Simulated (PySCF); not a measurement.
# C₃H₈FNSi: core binding energies at several levels of theory, part 3 of 4

PySCF 2.14.0. Atoms count from 0. Earlier steps stand in the parts before.

### 6 Core-electron binding energies: HF, X2C

Job settings and geometry (Å):

```
{"job": {"kind": "xps", "xc": "HF"}, "charge": 0, "multiplicity": 1}
C      2.369891    -0.554617    -0.384272
N      1.559589    -0.690224     0.573252
Si     0.526546     0.578852     1.187142
F      0.916712     0.779503     2.752219
C     -1.246290     0.032527     1.055032
C     -1.713272    -0.186537    -0.382526
H      2.537519     0.394756    -0.940414
H      2.980333    -1.409640    -0.731862
H      0.787702     1.884606     0.501793
H     -1.345533    -0.894521     1.645309
H     -1.871608     0.787522     1.562806
H     -1.116372    -0.965208    -0.882940
H     -1.627290     0.732269    -0.984936
H     -2.766378    -0.503982    -0.423042
```

Method: delta-SCF UKS HF, pcX-2 on the ionised atom, pcseg-1 elsewhere, spin-free X2C.

Log:

```text
ground state, core basis on atom 0 (C), 159 functions
  cycle   1  E = -561.68139114  |g| = 6.00e-01
  cycle   2  E = -561.75929088  |g| = 3.42e-01
  cycle   3  E = -561.78061764  |g| = 6.73e-02
  cycle   4  E = -561.78219926  |g| = 1.75e-02
  cycle   5  E = -561.78230929  |g| = 5.78e-03
  cycle   6  E = -561.78233138  |g| = 3.53e-03
  cycle   7  E = -561.78233821  |g| = 1.10e-03
  cycle   8  E = -561.78233920  |g| = 3.60e-04
  E(ground) = -561.78233920 Eh
hole in C 1s of atom 0
  cycle   1  E = -550.46823622  |g| = 1.48e+00
  cycle   2  E = -550.76550776  |g| = 8.85e-01
  cycle   3  E = -551.01138759  |g| = 1.75e-01
  cycle   4  E = -551.02521203  |g| = 6.17e-02
  cycle   5  E = -551.02771153  |g| = 2.83e-02
  cycle   6  E = -551.02997139  |g| = 2.31e-02
  cycle   7  E = -551.03195421  |g| = 2.14e-02
  cycle   8  E = -551.03399717  |g| = 2.01e-02
  cycle   9  E = -551.03895955  |g| = 1.05e-02
  cycle  10  E = -551.03941678  |g| = 3.52e-03
  cycle  11  E = -551.03944203  |g| = 1.66e-03
  cycle  12  E = -551.03944705  |g| = 9.08e-04
  cycle  13  E = -551.03944831  |g| = 4.80e-04
  E(ion) = -551.03944831 Eh   <S^2> = 1.1502   hole on atom = 1.000   binding energy = 292.329 eV
ground state, core basis on atom 1 (N), 159 functions
  cycle   1  E = -561.79638883  |g| = 3.32e-02
  cycle   2  E = -561.79649727  |g| = 9.18e-03
  cycle   3  E = -561.79651009  |g| = 5.29e-03
  cycle   4  E = -561.79651594  |g| = 4.29e-04
  E(ground) = -561.79651594 Eh
hole in N 1s of atom 1
  cycle   1  E = -546.23401340  |g| = 1.84e+00
  cycle   2  E = -546.59926765  |g| = 1.12e+00
  cycle   3  E = -546.93825966  |g| = 1.36e-01
  cycle   4  E = -546.94564829  |g| = 3.43e-02
  cycle   5  E = -546.94658483  |g| = 1.89e-02
  cycle   6  E = -546.94734928  |g| = 1.11e-02
  cycle   7  E = -546.94765568  |g| = 7.50e-03
  cycle   8  E = -546.94785302  |g| = 4.64e-03
  cycle   9  E = -546.94795447  |g| = 1.62e-03
  cycle  10  E = -546.94796696  |g| = 4.36e-04
  E(ion) = -546.94796696 Eh   <S^2> = 0.8172   hole on atom = 1.000   binding energy = 404.050 eV
ground state, core basis on atom 2 (Si), 170 functions
  cycle   1  E = -561.86282880  |g| = 8.02e-02
  cycle   2  E = -561.86326339  |g| = 1.54e-02
  cycle   3  E = -561.86329921  |g| = 8.17e-03
  cycle   4  E = -561.86331340  |g| = 1.43e-03
  cycle   5  E = -561.86331412  |g| = 5.02e-04
  cycle   6  E = -561.86331422  |g| = 1.20e-04
  E(ground) = -561.86331422 Eh
hole in Si 1s of atom 2
  cycle   1  E = -492.88373387  |g| = 4.32e+00
  cycle   2  E = -493.80479955  |g| = 1.02e+00
  cycle   3  E = -493.91450678  |g| = 1.41e-01
  cycle   4  E = -493.92096702  |g| = 5.36e-02
  cycle   5  E = -493.92206445  |g| = 9.87e-03
  cycle   6  E = -493.92214276  |g| = 4.25e-03
  cycle   7  E = -493.92216720  |g| = 1.67e-03
  cycle   8  E = -493.92217272  |g| = 8.60e-04
  cycle   9  E = -493.92217427  |g| = 5.00e-04
  E(ion) = -493.92217427 Eh   <S^2> = 0.7539   hole on atom = 1.000   binding energy = 1848.773 eV
hole in Si 2p of atom 2
  cycle   1  E = -557.59974500  |g| = 1.21e+00
  cycle   2  E = -557.86870665  |g| = 4.25e-01
  cycle   3  E = -557.90954224  |g| = 6.69e-02
  cycle   4  E = -557.91134227  |g| = 2.57e-02
  cycle   5  E = -557.91170865  |g| = 8.12e-03
  cycle   6  E = -557.91178269  |g| = 4.06e-03
  cycle   7  E = -557.91180868  |g| = 1.69e-03
  cycle   8  E = -557.91181374  |g| = 8.30e-04
  cycle   9  E = -557.91181503  |g| = 4.18e-04
  E(ion) = -557.91181503 Eh   <S^2> = 0.7561   hole on atom = 1.002   binding energy = 107.526 eV
  2p3/2 = 107.305 eV   2p1/2 = 107.900 eV
ground state, core basis on atom 3 (F), 159 functions
  cycle   1  E = -561.83646879  |g| = 3.98e-02
  cycle   2  E = -561.83658397  |g| = 9.50e-03
  cycle   3  E = -561.83659540  |g| = 4.79e-03
  cycle   4  E = -561.83659866  |g| = 6.18e-04
  cycle   5  E = -561.83659886  |g| = 2.11e-04
  E(ground) = -561.83659886 Eh
hole in F 1s of atom 3
  cycle   1  E = -535.54458170  |g| = 2.56e+00
  cycle   2  E = -536.22264329  |g| = 1.15e+00
  cycle   3  E = -536.43550502  |g| = 7.66e-02
  cycle   4  E = -536.43704643  |g| = 1.72e-02
  cycle   5  E = -536.43725507  |g| = 7.20e-03
  cycle   6  E = -536.43729561  |g| = 2.29e-03
  cycle   7  E = -536.43729965  |g| = 4.99e-04
  E(ion) = -536.43729965 Eh   <S^2> = 0.7606   hole on atom = 1.000   binding energy = 691.150 eV
ground state, core basis on atom 4 (C), 159 functions
  cycle   1  E = -561.78181724  |g| = 6.94e-02
  cycle   2  E = -561.78227453  |g| = 4.32e-02
  cycle   3  E = -561.78255772  |g| = 2.73e-03
  cycle   4  E = -561.78255995  |g| = 5.37e-04
  cycle   5  E = -561.78256007  |g| = 2.99e-04
  E(ground) = -561.78256007 Eh
hole in C 1s of atom 4
  cycle   1  E = -550.55783498  |g| = 1.50e+00
  cycle   2  E = -550.91088764  |g| = 7.83e-01
  cycle   3  E = -551.11376461  |g| = 1.05e-01
  cycle   4  E = -551.11849340  |g| = 2.25e-02
  cycle   5  E = -551.11901722  |g| = 1.49e-02
  cycle   6  E = -551.11935414  |g| = 8.21e-03
  cycle   7  E = -551.11951295  |g| = 2.59e-03
  cycle   8  E = -551.11952670  |g| = 9.48e-04
  cycle   9  E = -551.11952811  |g| = 4.01e-04
  E(ion) = -551.11952811 Eh   <S^2> = 0.7845   hole on atom = 1.000   binding energy = 290.156 eV
ground state, core basis on atom 5 (C), 159 functions
  cycle   1  E = -561.77985500  |g| = 2.38e-02
  cycle   2  E = -561.77990378  |g| = 4.35e-03
  cycle   3  E = -561.77990784  |g| = 1.72e-03
  cycle   4  E = -561.77990860  |g| = 2.34e-04
  E(ground) = -561.77990860 Eh
hole in C 1s of atom 5
  cycle   1  E = -550.54384885  |g| = 1.49e+00
  cycle   2  E = -550.90581752  |g| = 7.47e-01
  cycle   3  E = -551.08767207  |g| = 1.00e-01
  cycle   4  E = -551.09195986  |g| = 2.12e-02
  cycle   5  E = -551.09257056  |g| = 1.38e-02
  cycle   6  E = -551.09294280  |g| = 7.45e-03
  cycle   7  E = -551.09306734  |g| = 2.44e-03
  cycle   8  E = -551.09307839  |g| = 8.62e-04
  cycle   9  E = -551.09307941  |g| = 3.08e-04
  E(ion) = -551.09307941 Eh   <S^2> = 0.7868   hole on atom = 1.000   binding energy = 290.803 eV
```

It took 18 s on 1 thread of AMD EPYC 9R45, shared host; peak memory 0.73 GiB.

Binding energies by hole, beside the orbital energy of the ground state; the difference holds orbital relaxation and, for a density functional, its self-interaction error:

| hole | stands for | environment | ΔSCF (eV; 2p as the shell's mean) | −ε (eV) | ⟨S²⟩ |
| --- | --- | --- | --- | --- | --- |
| C1s on C0 | C0 | C=N carbon | 292.33 (doubtful) | 307.9 | 1.150 |
| N1s on N1 | N1 | imine nitrogen | 404.05 | 423.5 | 0.817 |
| Si1s on Si2 | Si2 | silicon bonded to C, F, N, H | 1848.77 | 1877.0 | 0.754 |
| Si2p on Si2 | Si2 | silicon bonded to C, F, N, H | 107.50 | 116.0 | 0.756 |
| F1s on F3 | F3 | fluorine bonded to Si | 691.15 | 715.4 | 0.761 |
| C1s on C4 | C4 | sp3 CH2 bonded to Si | 290.16 | 305.4 | 0.784 |
| C1s on C5 | C5 | methyl carbon | 290.80 | 305.7 | 0.787 |

Doubtful: the ion did not converge, its hole moved, or its ⟨S²⟩ is well above 0.75.

With the spin-orbit splitting: Si2 2p3/2 107.30, 2p1/2 107.90 eV. The table gives each 2p level as the mean over the whole 2p shell (two parts 2p3/2, one part 2p1/2), which differs a little from the single hole in the log.

### 7 Core holes by ΔSCF: SCAN, X2C

Settings changed since step 6:

```diff
@@ -1,2 +1,2 @@
-{"job": {"kind": "xps", "xc": "HF"}, "charge": 0, "multiplicity": 1}
+{"job": {"kind": "xps", "basis": "pcX-1"}, "charge": 0, "multiplicity": 1}
 C      2.369891    -0.554617    -0.384272
```

Method: delta-SCF UKS SCAN, pcX-1 on the ionised atom, pcseg-1 elsewhere, spin-free X2C.

Log:

```text
ground state, core basis on atom 0 (C), 138 functions
  cycle   1  E = -563.69686154  |g| = 7.09e-01
  cycle   2  E = -563.45968732  |g| = 1.26e+00
  cycle   3  E = -563.79570886  |g| = 2.13e-01
  cycle   4  E = -563.80611347  |g| = 5.95e-02
  cycle   5  E = -563.80678297  |g| = 3.08e-02
  cycle   6  E = -563.80695923  |g| = 6.61e-03
  cycle   7  E = -563.80696773  |g| = 1.86e-03
  cycle   8  E = -563.80696948  |g| = 8.96e-04
  cycle   9  E = -563.80696962  |g| = 1.51e-04
  E(ground) = -563.84371824 Eh
hole in C 1s of atom 0
  cycle   1  E = -552.49473262  |g| = 1.49e+00
  cycle   2  E = -550.69485337  |g| = 2.11e+00
  cycle   3  E = -552.74356620  |g| = 7.50e-01
  cycle   4  E = -552.95331124  |g| = 4.86e-01
  cycle   5  E = -553.03642497  |g| = 2.25e-01
  cycle   6  E = -553.05742215  |g| = 6.22e-02
  cycle   7  E = -553.05949551  |g| = 1.66e-02
  cycle   8  E = -553.05972640  |g| = 1.14e-02
  cycle   9  E = -553.05986223  |g| = 7.04e-03
  cycle  10  E = -553.05995173  |g| = 4.94e-03
  cycle  11  E = -553.06004315  |g| = 3.49e-03
  cycle  12  E = -553.06006979  |g| = 1.72e-03
  cycle  13  E = -553.06007324  |g| = 9.74e-04
  cycle  14  E = -553.06007573  |g| = 3.54e-04
  E(ion) = -553.09535981 Eh   <S^2> = 0.8409   hole on atom = 1.000   binding energy = 292.478 eV
ground state, core basis on atom 1 (N), 138 functions
  cycle   1  E = -563.80741084  |g| = 6.58e-02
  cycle   2  E = -563.80337570  |g| = 1.46e-01
  cycle   3  E = -563.80826742  |g| = 1.17e-02
  cycle   4  E = -563.80829696  |g| = 4.67e-03
  cycle   5  E = -563.80830214  |g| = 1.40e-03
  cycle   6  E = -563.80830221  |g| = 4.74e-04
  E(ground) = -563.84367734 Eh
hole in N 1s of atom 1
  cycle   1  E = -548.23033129  |g| = 1.86e+00
  cycle   2  E = -546.18903728  |g| = 2.35e+00
  cycle   3  E = -548.58245150  |g| = 7.83e-01
  cycle   4  E = -548.87951369  |g| = 3.73e-01
  cycle   5  E = -548.92539184  |g| = 1.59e-01
  cycle   6  E = -548.93580705  |g| = 4.01e-02
  cycle   7  E = -548.93654935  |g| = 1.41e-02
  cycle   8  E = -548.93664959  |g| = 5.80e-03
  cycle   9  E = -548.93666922  |g| = 2.76e-03
  cycle  10  E = -548.93667614  |g| = 9.42e-04
  cycle  11  E = -548.93667787  |g| = 3.79e-04
  E(ion) = -548.97150949 Eh   <S^2> = 0.7801   hole on atom = 1.000   binding energy = 404.692 eV
ground state, core basis on atom 2 (Si), 150 functions
  cycle   1  E = -563.90781607  |g| = 1.86e-01
  cycle   2  E = -563.90624542  |g| = 9.81e-02
  cycle   3  E = -563.90390542  |g| = 1.37e-01
  cycle   4  E = -563.90828945  |g| = 1.48e-02
  cycle   5  E = -563.90832441  |g| = 6.66e-03
  cycle   6  E = -563.90833189  |g| = 7.45e-04
  cycle   7  E = -563.90833152  |g| = 3.22e-04
  E(ground) = -563.90302399 Eh
hole in Si 1s of atom 2
  cycle   1  E = -494.94423229  |g| = 4.35e+00
  cycle   2  E = -494.93365670  |g| = 2.19e+00
  cycle   3  E = -495.48922041  |g| = 9.62e-01
  cycle   4  E = -495.92898601  |g| = 3.93e-01
  cycle   5  E = -495.97121211  |g| = 2.18e-01
  cycle   6  E = -495.99078075  |g| = 6.10e-02
  cycle   7  E = -495.99232552  |g| = 2.46e-02
  cycle   8  E = -495.99253765  |g| = 1.20e-02
  cycle   9  E = -495.99260528  |g| = 1.99e-03
  cycle  10  E = -495.99260768  |g| = 8.90e-04
  cycle  11  E = -495.99260753  |g| = 1.91e-04
  E(ion) = -495.99609084 Eh   <S^2> = 0.7521   hole on atom = 1.000   binding energy = 1847.842 eV
hole in Si 2p of atom 2
  cycle   1  E = -559.60292499  |g| = 1.24e+00
  cycle   2  E = -559.38653014  |g| = 1.19e+00
  cycle   3  E = -559.84009030  |g| = 3.90e-01
  cycle   4  E = -559.91321138  |g| = 1.23e-01
  cycle   5  E = -559.91675981  |g| = 7.28e-02
  cycle   6  E = -559.91883703  |g| = 2.51e-02
  cycle   7  E = -559.91913571  |g| = 7.67e-03
  cycle   8  E = -559.91915591  |g| = 3.78e-03
  cycle   9  E = -559.91916153  |g| = 5.69e-04
  cycle  10  E = -559.91916171  |g| = 2.29e-04
  E(ion) = -559.92468140 Eh   <S^2> = 0.7513   hole on atom = 1.003   binding energy = 108.256 eV
  2p3/2 = 107.991 eV   2p1/2 = 108.616 eV
ground state, core basis on atom 3 (F), 138 functions
  cycle   1  E = -563.80550792  |g| = 4.79e-02
  cycle   2  E = -563.80550608  |g| = 3.39e-02
  cycle   3  E = -563.80573903  |g| = 1.72e-02
  cycle   4  E = -563.80579699  |g| = 8.65e-03
  cycle   5  E = -563.80581186  |g| = 1.88e-03
  cycle   6  E = -563.80581242  |g| = 4.33e-04
  E(ground) = -563.84511006 Eh
hole in F 1s of atom 3
  cycle   1  E = -537.48313287  |g| = 2.57e+00
  cycle   2  E = -537.44759556  |g| = 2.07e+00
  cycle   3  E = -538.32172076  |g| = 3.22e-01
  cycle   4  E = -538.33082499  |g| = 2.35e-01
  cycle   5  E = -538.36058849  |g| = 6.40e-02
  cycle   6  E = -538.36216042  |g| = 2.90e-02
  cycle   7  E = -538.36256496  |g| = 2.71e-03
  cycle   8  E = -538.36256840  |g| = 1.19e-03
  cycle   9  E = -538.36256997  |g| = 4.78e-04
  E(ion) = -538.40660430 Eh   <S^2> = 0.7560   hole on atom = 1.000   binding energy = 692.217 eV
ground state, core basis on atom 4 (C), 138 functions
  cycle   1  E = -563.80642303  |g| = 5.03e-02
  cycle   2  E = -563.80577564  |g| = 7.78e-02
  cycle   3  E = -563.80683966  |g| = 7.35e-03
  cycle   4  E = -563.80684310  |g| = 5.42e-03
  cycle   5  E = -563.80684930  |g| = 1.55e-03
  cycle   6  E = -563.80684997  |g| = 3.52e-04
  E(ground) = -563.84376306 Eh
hole in C 1s of atom 4
  cycle   1  E = -552.56740468  |g| = 1.51e+00
  cycle   2  E = -551.90809415  |g| = 1.80e+00
  cycle   3  E = -553.08377990  |g| = 3.57e-01
  cycle   4  E = -553.12200715  |g| = 1.91e-01
  cycle   5  E = -553.13398926  |g| = 6.66e-02
  cycle   6  E = -553.13533087  |g| = 2.76e-02
  cycle   7  E = -553.13567877  |g| = 7.46e-03
  cycle   8  E = -553.13570047  |g| = 3.97e-03
  cycle   9  E = -553.13571021  |g| = 1.03e-03
  cycle  10  E = -553.13571020  |g| = 4.23e-04
  E(ion) = -553.17211743 Eh   <S^2> = 0.7672   hole on atom = 1.000   binding energy = 290.390 eV
ground state, core basis on atom 5 (C), 138 functions
  cycle   1  E = -563.80701796  |g| = 4.32e-02
  cycle   2  E = -563.80668886  |g| = 5.48e-02
  cycle   3  E = -563.80743550  |g| = 3.81e-03
  cycle   4  E = -563.80743392  |g| = 4.39e-03
  cycle   5  E = -563.80743972  |g| = 9.90e-04
  cycle   6  E = -563.80743889  |g| = 3.34e-04
  E(ground) = -563.84416272 Eh
hole in C 1s of atom 5
  cycle   1  E = -552.56246374  |g| = 1.50e+00
  cycle   2  E = -552.02191140  |g| = 1.71e+00
  cycle   3  E = -553.07611927  |g| = 3.20e-01
  cycle   4  E = -553.11101738  |g| = 1.22e-01
  cycle   5  E = -553.11483039  |g| = 6.19e-02
  cycle   6  E = -553.11609423  |g| = 1.06e-02
  cycle   7  E = -553.11613483  |g| = 7.37e-03
  cycle   8  E = -553.11616073  |g| = 3.49e-03
  cycle   9  E = -553.11616777  |g| = 1.41e-03
  cycle  10  E = -553.11616970  |g| = 4.37e-04
  E(ion) = -553.15233198 Eh   <S^2> = 0.7679   hole on atom = 1.000   binding energy = 290.940 eV
```

Wall time 20 s (1 thread of AMD EPYC 9R45, shared host); peak memory 0.53 GiB.

The holes in one table. −ε is the ground-state orbital energy:

| hole | stands for | environment | ΔSCF (eV; 2p as the shell's mean) | −ε (eV) | ⟨S²⟩ |
| --- | --- | --- | --- | --- | --- |
| C1s on C0 | C0 | C=N carbon | 292.48 | 275.4 | 0.841 |
| N1s on N1 | N1 | imine nitrogen | 404.69 | 385.7 | 0.780 |
| Si1s on Si2 | Si2 | silicon bonded to C, F, N, H | 1847.84 | 1794.4 | 0.752 |
| Si2p on Si2 | Si2 | silicon bonded to C, F, N, H | 108.20 | 97.2 | 0.751 |
| F1s on F3 | F3 | fluorine bonded to Si | 692.22 | 665.7 | 0.756 |
| C1s on C4 | C4 | sp3 CH2 bonded to Si | 290.39 | 273.5 | 0.767 |
| C1s on C5 | C5 | methyl carbon | 290.94 | 273.6 | 0.768 |

With the spin-orbit splitting: Si2 2p3/2 107.99, 2p1/2 108.62 eV. The table gives each 2p level as the mean over the whole 2p shell (two parts 2p3/2, one part 2p1/2), which differs a little from the single hole in the log.

[end of part 3 of 4]
